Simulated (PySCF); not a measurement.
# ZrFOH: singlet, from a bent start

Where does singlet ZrFOH go from a bent start, is the end point a minimum, and what are its modes, charges and moments?

Method: PBE0, basis Zr def2-TZVP with ECP28, F def2-TZVP, O def2-TZVP, H def2-TZVP, scalar-relativistic core potentials, no spin–orbit coupling, density fitting; program: PySCF 2.14.0.

## Step 1: The system as given

4 atoms, charge 0, spin multiplicity 1.

Bond lengths: Zr1–F2 2.180 Å, Zr1–O3 2.170 Å, O3–H4 0.960 Å. Angles: F2–Zr1–O3 110.0°, Zr1–O3–H4 130.0°.

```xyz
4
charge 0 multiplicity 1
Zr    0.0000    0.0000    0.0000
F     1.7858    0.0000    1.2504
O    -1.7776    0.0000    1.2447
H    -2.2830    0.7354    1.5986
```

## Step 2: First SCF at the start

The steps below are one call of a driver around PySCF. For each, scf.py gives the equivalent set-up of the SCF; relaxations use the driver's own optimiser. After this first run the driver tries any further starts and a stability analysis.

File scf.py:

```python
from pyscf import gto, scf, dft
mol = gto.M(atom='''
Zr     0.000000     0.000000     0.000000
F      1.785800     0.000000     1.250400
O     -1.777600     0.000000     1.244700
H     -2.283000     0.735400     1.598600''',
    basis={'Zr': 'def2-TZVP', 'F': 'def2-TZVP', 'O': 'def2-TZVP', 'H': 'def2-TZVP'},
    ecp={'Zr': 'def2-TZVP'},
    charge=0, spin=0)
mf = dft.RKS(mol, xc='PBE0')
mf.grids.atom_grid = (50, 194)
aux = {'Zr': 'def2-universal-JKFIT', 'F': 'def2-universal-JKFIT', 'O': 'def2-universal-JKFIT', 'H': 'def2-universal-JKFIT'}
mf = mf.density_fit(auxbasis=aux)
mf.conv_tol = 1e-08
mf.diis_space = 10
mf.max_cycle = 60
mf.init_guess = 'minao'
mf.verbose = 4
mf.kernel()
```

Launch:

```sh
$ OMP_NUM_THREADS=4 python axn.py task.json out
```

The log of the run, cut to the lines that bear on the results:

```text
[... the frontier levels of the middle cycles are left out ...]
init E= -216.96881473677
  HOMO = -0.44115442426385  LUMO = -0.438957467253179  gap/eV = 0.05978
cycle= 1 E= -222.292950401027  delta_E= -5.32  |g|= 1.08  |ddm|= 4.42
  HOMO = -0.0529349143373068  LUMO = -0.0156108979462637  gap/eV = 1.01564
cycle= 2 E= -221.969332191808  delta_E= 0.324  |g|= 1.62  |ddm|= 2.86
  HOMO = -0.14682500431998  LUMO = -0.136543935104623  gap/eV = 0.27976
cycle= 3 E= -222.565824115652  delta_E= -0.596  |g|= 0.196  |ddm|= 2.41
cycle= 4 E= -222.569776866547  delta_E= -0.00395  |g|= 0.155  |ddm|= 0.225
cycle= 5 E= -222.576498657945  delta_E= -0.00672  |g|= 0.068  |ddm|= 0.281
cycle= 6 E= -222.579231384355  delta_E= -0.00273  |g|= 0.0325  |ddm|= 0.151
cycle= 7 E= -222.581936303731  delta_E= -0.0027  |g|= 0.0391  |ddm|= 0.203
cycle= 8 E= -222.577932766481  delta_E= 0.004  |g|= 0.0262  |ddm|= 0.344
cycle= 9 E= -222.575845818473  delta_E= 0.00209  |g|= 0.0207  |ddm|= 0.317
cycle= 10 E= -222.575782272539  delta_E= 6.35e-05  |g|= 0.0183  |ddm|= 0.0449
cycle= 11 E= -222.575585105186  delta_E= 0.000197  |g|= 0.0154  |ddm|= 0.225
cycle= 12 E= -222.575939787769  delta_E= -0.000355  |g|= 0.0124  |ddm|= 0.267
cycle= 13 E= -222.576097893432  delta_E= -0.000158  |g|= 0.0043  |ddm|= 0.084
cycle= 14 E= -222.576191962018  delta_E= -9.41e-05  |g|= 0.00234  |ddm|= 0.0924
[... 14 cycles left out ...]
cycle= 29 E= -222.575884792619  delta_E= 1.15e-05  |g|= 0.0037  |ddm|= 0.0192
cycle= 30 E= -222.575874695848  delta_E= 1.01e-05  |g|= 0.00375  |ddm|= 0.0179
cycle= 31 E= -222.575865791314  delta_E= 8.9e-06  |g|= 0.00365  |ddm|= 0.0181
cycle= 32 E= -222.57589818811  delta_E= -3.24e-05  |g|= 0.00187  |ddm|= 0.052
cycle= 33 E= -222.57587160574  delta_E= 2.66e-05  |g|= 0.00128  |ddm|= 0.0503
cycle= 34 E= -222.575869254211  delta_E= 2.35e-06  |g|= 0.000896  |ddm|= 0.00835
cycle= 35 E= -222.575827651116  delta_E= 4.16e-05  |g|= 0.00186  |ddm|= 0.139
cycle= 36 E= -222.575834743128  delta_E= -7.09e-06  |g|= 0.000429  |ddm|= 0.0365
cycle= 37 E= -222.575830680009  delta_E= 4.06e-06  |g|= 0.000182  |ddm|= 0.0241
cycle= 38 E= -222.575826587731  delta_E= 4.09e-06  |g|= 0.000335  |ddm|= 0.0366
cycle= 39 E= -222.575825746195  delta_E= 8.42e-07  |g|= 0.000275  |ddm|= 0.0187
cycle= 40 E= -222.575825712103  delta_E= 3.41e-08  |g|= 8.05e-05  |ddm|= 0.00346
cycle= 41 E= -222.575825661042  delta_E= 5.11e-08  |g|= 2.41e-05  |ddm|= 0.00516
cycle= 42 E= -222.575825656029  delta_E= 5.01e-09  |g|= 1.16e-05  |ddm|= 0.0021
  HOMO = -0.149376615785556  LUMO = -0.107715302735151  gap/eV = 1.13366
Extra cycle  E= -222.57582565607  delta_E= -4.04e-11  |g|= 8.76e-06  |ddm|= 2.33e-05
converged SCF energy = -222.57582565607
```

This step, with its further starts and checks, took 9.1 s on 4 threads of Arm Neoverse V2, shared host.

The starts that the driver tried:

```tsv
start	energy (Eh)
the minimal-basis guess	-222.575826
a thermally smeared density	-222.606223
a smeared PBE density	-222.606223
```

The first run landed in a state that is too high. Following the other starts and the instabilities gains 79.8 kJ/mol (-222.60622 Eh), and the work goes on from there.

## Step 3: Bent start, singlet: relaxation

The program finds C1 symmetry in the start. The walk stops when the largest gradient is under 0.0003 Eh/bohr and the energy has settled too.

scf.py: that of step 2 with these lines changed.

```diff
@@ -3,4 +3,4 @@
-Zr     0.000000     0.000000     0.000000
-F      1.785800     0.000000     1.250400
-O     -1.777600     0.000000     1.244700
-H     -2.283000     0.735400     1.598600''',
+Zr    -0.025368    -0.005887    -0.359599
+F      1.760432    -0.005887     0.890801
+O     -1.802968    -0.005887     0.885101
+H     -2.308368     0.729513     1.239001''',
@@ -17 +16,0 @@
-mf.init_guess = 'minao'
```

Steps of the walk:

```tsv
step	energy (Eh)	change (kJ/mol)	largest gradient (Eh/bohr)
0	-222.606223	0.00	0.10100
1	-222.651230	-118.17	0.05662
2	-222.654935	-127.89	0.07080
3	-222.665014	-154.36	0.01113
4	-222.665654	-156.03	0.02186
5	-222.666687	-158.75	0.00878
6	-222.667456	-160.77	0.00733
7	-222.667552	-161.02	0.02271
8	-222.668422	-163.30	0.00644
9	-222.668739	-164.13	0.00333
10	-222.669098	-165.08	0.01009
11	-222.669245	-165.46	0.00350
12	-222.669303	-165.62	0.00116
13	-222.669322	-165.67	0.00040
14	-222.669325	-165.67	0.00013
15	-222.669326	-165.68	0.00007
```

The walk took 22 s.

Positions (Å) and forces (eV/Å) along the way:

```
step 0
Zr  -0.025  -0.006  -0.360  -0.086   0.036   5.192
F    1.760  -0.006   0.891  -3.311   0.025  -2.564
O   -1.803  -0.006   0.885   3.239  -0.138  -2.602
H   -2.308   0.730   1.239   0.159   0.078  -0.026
step 1
Zr  -0.026  -0.004  -0.235  -0.243  -0.041   2.912
F    1.659   0.000   0.832  -2.106   0.030  -1.376
O   -1.744  -0.001   0.829   1.895   0.578  -1.294
H   -2.265   0.717   1.230   0.454  -0.567  -0.242
step 8
Zr  -0.040  -0.140  -0.248  -0.078  -0.016   0.332
F    1.450   0.083   0.875  -0.051   0.004  -0.169
O   -1.650   0.146   0.679   0.215   0.032  -0.309
H   -2.136   0.623   1.348  -0.086  -0.021   0.145
step 15
Zr  -0.035  -0.181  -0.186  -0.003  -0.014   0.005
F    1.516   0.083   0.835   0.002   0.019  -0.012
O   -1.658   0.251   0.641  -0.004  -0.008   0.003
H   -2.200   0.559   1.365   0.006   0.003   0.004
```

It settles in Cs symmetry, 165.7 kJ/mol below the start, after 15 steps: O–H 0.956 Å, Zr–F 1.876 Å, Zr–O 1.872 Å; F–Zr–O 116.3°, H–O–Zr 154.3°.

## Step 4: Frequencies

On the finer grid the gradient is checked again; gradients at displacements of ±0.02 bohr then give force constants and infrared intensities.

scf.py: that of step 3 with these lines changed.

```diff
@@ -3,4 +3,4 @@
-Zr    -0.025368    -0.005887    -0.359599
-F      1.760432    -0.005887     0.890801
-O     -1.802968    -0.005887     0.885101
-H     -2.308368     0.729513     1.239001''',
+Zr    -0.011707    -0.101774    -0.275789
+F      1.533622     0.165389     0.754643
+O     -1.635342     0.328553     0.551777
+H     -2.164810     0.640818     1.283560''',
@@ -11 +11 @@
-mf.grids.atom_grid = (50, 194)
+mf.grids.atom_grid = (75, 302)
@@ -14 +14 @@
-mf.conv_tol = 1e-08
+mf.conv_tol = 1e-10
```

The driver hands on the density of the step before, so the log starts near convergence.

SCF at the final geometry:

```text
init E= -222.669187545433
  HOMO = -0.175155815691252  LUMO = -0.0863954201634892  gap/eV = 2.41529
cycle= 1 E= -222.669187545433  delta_E= -2.27e-13  |g|= 5.68e-06  |ddm|= 8.1e-06
  HOMO = -0.175155934513146  LUMO = -0.0863955499631232  gap/eV = 2.41529
Extra cycle  E= -222.669187545421  delta_E= 1.28e-11  |g|= 1.1e-05  |ddm|= 7.85e-06
converged SCF energy = -222.669187545421
```

The whole step took 50 s.

Geometry: Cs; O–H 0.956 Å, Zr–F 1.876 Å, Zr–O 1.872 Å; F–Zr–O 116.0°, H–O–Zr 153.4°.

Modes, for the most abundant isotopes:

```
symmetry  ω (cm⁻¹)  IR (km/mol)  μ (u)
      a'       134          3.9   8.52
     a''       368         94.3   1.16
      a'       395          119   1.18
      a'       685         94.4  22.05
      a'       759         87.4   8.29
      a'      3962          337   1.07
```

Every mode is real; the point is a minimum.

Constants and moments:

```yaml
Dipole_moment: 1.73 D
Highest_occupied_level: -4.77 eV
Lowest_empty_level: -2.35 eV
Rotational_constants: 0.6201, 0.1817, 0.1405 cm⁻¹
Zero-point_energy: 37.7 kJ/mol
Principal_polarisabilities: 73.8, 97.4, 109.8 bohr³
Atomisation_energy_without_zero-point_energy: 1552 kJ/mol
Principal_traceless_quadrupole_moments_about_the_centre_of_mass: -5.61, -5.23, 10.83 D Å
Entropy_at_298.15_K_and_1_bar: 293.3 J/(mol K)
Heat_capacity_Cp_at_298.15_K: 60.5 J/(mol K)
Enthalpy_at_298.15_K_above_0_K: 13.95 kJ/mol
Rotational_symmetry_number: 1
```

Populations by atom (charges in e):

```csv
atom,Mulliken,Löwdin,polar tensor,Mayer order to Zr1
Zr1,0.75,0.33,0.95,–
F2,-0.42,-0.23,-0.53,1.00
O3,-0.68,-0.28,-0.79,1.15
H4,0.35,0.17,0.38,0.03
```

Mulliken populations on Zr1 (outside its core potential): s 3.31, p 6.20, d 1.65, f 0.09.

## Step 5: The broken-symmetry singlet

A stability analysis found the closed shell of the lowest minimum unstable towards spin polarisation, so the unrestricted solution is followed.

The program finds Cs symmetry in the start, which may break. The walk stops when the largest gradient is under 0.0003 Eh/bohr and the energy has settled too.

scf.py: that of step 4 with these lines changed.

```diff
@@ -3,4 +3,4 @@
-Zr    -0.011707    -0.101774    -0.275789
-F      1.533622     0.165389     0.754643
-O     -1.635342     0.328553     0.551777
-H     -2.164810     0.640818     1.283560''',
+Zr    -0.009681    -0.100925    -0.273101
+F      1.535647     0.166237     0.757332
+O     -1.633317     0.329401     0.554465
+H     -2.162784     0.641666     1.286249''',
@@ -10,2 +10,2 @@
-mf = dft.RKS(mol, xc='PBE0')
-mf.grids.atom_grid = (75, 302)
+mf = dft.UKS(mol, xc='PBE0')
+mf.grids.atom_grid = (50, 194)
@@ -14 +14 @@
-mf.conv_tol = 1e-10
+mf.conv_tol = 1e-08
```

The optimiser's trace:

```tsv
step	energy (Eh)	change (kJ/mol)	largest gradient (Eh/bohr)
0	-222.678950	0.00	0.01129
1	-222.679616	-1.75	0.00326
2	-222.680095	-3.01	0.00645
3	-222.680199	-3.28	0.00637
4	-222.680339	-3.65	0.00559
5	-222.680513	-4.10	0.00289
6	-222.680592	-4.31	0.00068
7	-222.680610	-4.36	0.00062
8	-222.680617	-4.38	0.00065
9	-222.680623	-4.39	0.00063
10	-222.680631	-4.41	0.00051
11	-222.680636	-4.43	0.00032
12	-222.680637	-4.43	0.00012
```

The walk took 31 s.

Geometry (Å) and forces (eV/Å) at some steps:

```
step 0
Zr  -0.010  -0.101  -0.273   0.088  -0.128  -0.284
F    1.536   0.166   0.757   0.495   0.036   0.131
O   -1.633   0.329   0.554  -0.581   0.108   0.196
H   -2.163   0.642   1.286  -0.001  -0.016  -0.043
step 1
Zr  -0.006  -0.100  -0.263   0.058   0.024   0.103
F    1.572   0.161   0.748   0.163  -0.018  -0.069
O   -1.651   0.335   0.555  -0.168  -0.031  -0.080
H   -2.185   0.640   1.284  -0.052   0.025   0.046
step 6
Zr   0.010  -0.059  -0.154   0.008   0.013   0.036
F    1.721   0.120   0.669  -0.022  -0.009  -0.021
O   -1.712   0.338   0.556   0.025   0.002   0.006
H   -2.289   0.638   1.255  -0.011  -0.005  -0.022
step 12
Zr   0.018  -0.045  -0.120  -0.007   0.009  -0.008
F    1.762   0.104   0.638   0.003  -0.017   0.005
O   -1.713   0.341   0.574   0.005   0.007  -0.004
H   -2.338   0.636   1.233  -0.001   0.000   0.006
```

It settles in Cs symmetry, 4.4 kJ/mol below the start, after 12 steps: O–H 0.955 Å, Zr–F 1.908 Å, Zr–O 1.904 Å; F–Zr–O 132.1°, H–O–Zr 155.4°.

## Step 6: Vibrations and properties at this point

As before: finer grid, then central differences.

scf.py: that of step 5 with these lines changed.

```diff
@@ -3,4 +3,4 @@
-Zr    -0.009681    -0.100925    -0.273101
-F      1.535647     0.166237     0.757332
-O     -1.633317     0.329401     0.554465
-H     -2.162784     0.641666     1.286249''',
+Zr    -0.026511    -0.081682    -0.225341
+F      1.706925     0.077065     0.554027
+O     -1.750974     0.309744     0.478662
+H     -2.368951     0.603553     1.144408''',
@@ -11 +11 @@
-mf.grids.atom_grid = (50, 194)
+mf.grids.atom_grid = (75, 302)
@@ -14 +14 @@
-mf.conv_tol = 1e-08
+mf.conv_tol = 1e-10
```

SCF at the final geometry:

```text
init E= -222.680703442783
[... the frontier-level lines of each cycle are left out ...]
cycle= 1 E= -222.680703442783  delta_E= 5.68e-14  |g|= 2.02e-06  |ddm|= 3.78e-06
Extra cycle  E= -222.68070344278  delta_E= 3.01e-12  |g|= 3.8e-06  |ddm|= 4.7e-06
converged SCF energy = -222.68070344278  <S^2> = 0.86311941  2S+1 = 2.1100895
```

The whole step took 91 s on 4 threads of Arm Neoverse V2, shared host.

Geometry: Cs; O–H 0.955 Å, Zr–F 1.907 Å, Zr–O 1.903 Å; F–Zr–O 130.9°, H–O–Zr 155.2°.

Harmonic modes (main isotopes):

```
ω (cm⁻¹)  IR (km/mol)
     103          3.0
     387         84.6
     420          122
     642          100
     715          121
    3973          261
```

No imaginary mode, so this is a minimum.

Here the density breaks the symmetry of the frame, and no labels are given.

Constants and moments:

| Item | Value |
| --- | --- |
| Dipole moment | 1.91 D |
| Highest occupied level | -5.02 eV |
| Lowest empty level | -1.92 eV |
| Rotational constants | 0.9668, 0.1523, 0.1316 cm⁻¹ |
| Zero-point energy | 37.3 kJ/mol |
| Principal polarisabilities | 59.4, 81.3, 92.4 bohr³ |
| Atomisation energy without zero-point energy | 1583 kJ/mol |
| Principal traceless quadrupole moments about the centre of mass | -7.32, -1.83, 9.15 D Å |
| Entropy at 298.15 K and 1 bar | 294.3 J/(mol K) |
| Heat capacity Cp at 298.15 K | 60.9 J/(mol K) |
| Enthalpy at 298.15 K above 0 K | 14.08 kJ/mol |
| Rotational symmetry number | 1 |
| Spin squared ⟨S²⟩ | 0.863 |

Charges (e) and bond orders:

```tsv
atom	Mulliken	Löwdin	polar tensor	spin (Mulliken)	Mayer order to Zr1
Zr1	0.85	0.42	1.02	0.00	–
F2	-0.47	-0.27	-0.56	0.00	0.93
O3	-0.72	-0.31	-0.80	0.00	1.07
H4	0.34	0.16	0.35	0.00	0.03
```

Mulliken populations on Zr1 (outside its core potential): s 2.94, p 6.21, d 1.92, f 0.08.

## Step 7: All stationary points

| spin | group | bonds | imaginary modes (cm⁻¹) | ΔE (kJ/mol) | with zero-point energy |
| --- | --- | --- | --- | --- | --- |
| broken-symmetry (Ms = 0) | Cs (density of lower symmetry) | O–H 0.955 Å, Zr–F 1.907 Å, Zr–O 1.903 Å | none | 0.0 | 0.0 |
| singlet | Cs | O–H 0.956 Å, Zr–F 1.876 Å, Zr–O 1.872 Å | none | 30.2 | 30.6 |

## Step 8: Summary of results

```
                                          quantity                                                                  value
                                           minimum                                           broken-symmetry (Ms = 0), Cs
                                          geometry  O–H 0.955 Å, Zr–F 1.907 Å, Zr–O 1.903 Å; F–Zr–O 130.9°, H–O–Zr 155.2°
                                wavenumbers (cm⁻¹)                                          103, 387, 420, 642, 715, 3973
                                     dipole moment                                                                 1.91 D
highest occupied, lowest empty level (either spin)                                                        -5.02, -1.92 eV
                        polar-tensor charge of Zr1                                                                +1.02 e
                                 zero-point energy                                                            37.3 kJ/mol
                               entropy at 298.15 K                                                        294.3 J/(mol K)
         atomisation energy (no zero-point energy)                                                            1583 kJ/mol
                                              ⟨S²⟩                                                                  0.863
```

In words: The bent start (C1) ends in a minimum of Cs symmetry. The determinant is spin-contaminated (⟨S²⟩ = 0.86 against 0.00), so it is no pure spin state. In the infrared the band at 3973 cm⁻¹ leads. The first SCF alone would have been 80 kJ/mol too high. Other starts or spin states, not run here, may lie lower. The determinant is spin-contaminated (⟨S²⟩ = 0.86, pure value 0.00). The SCF density has lower symmetry than the nuclear frame.

The search up to here took 3.4 min.
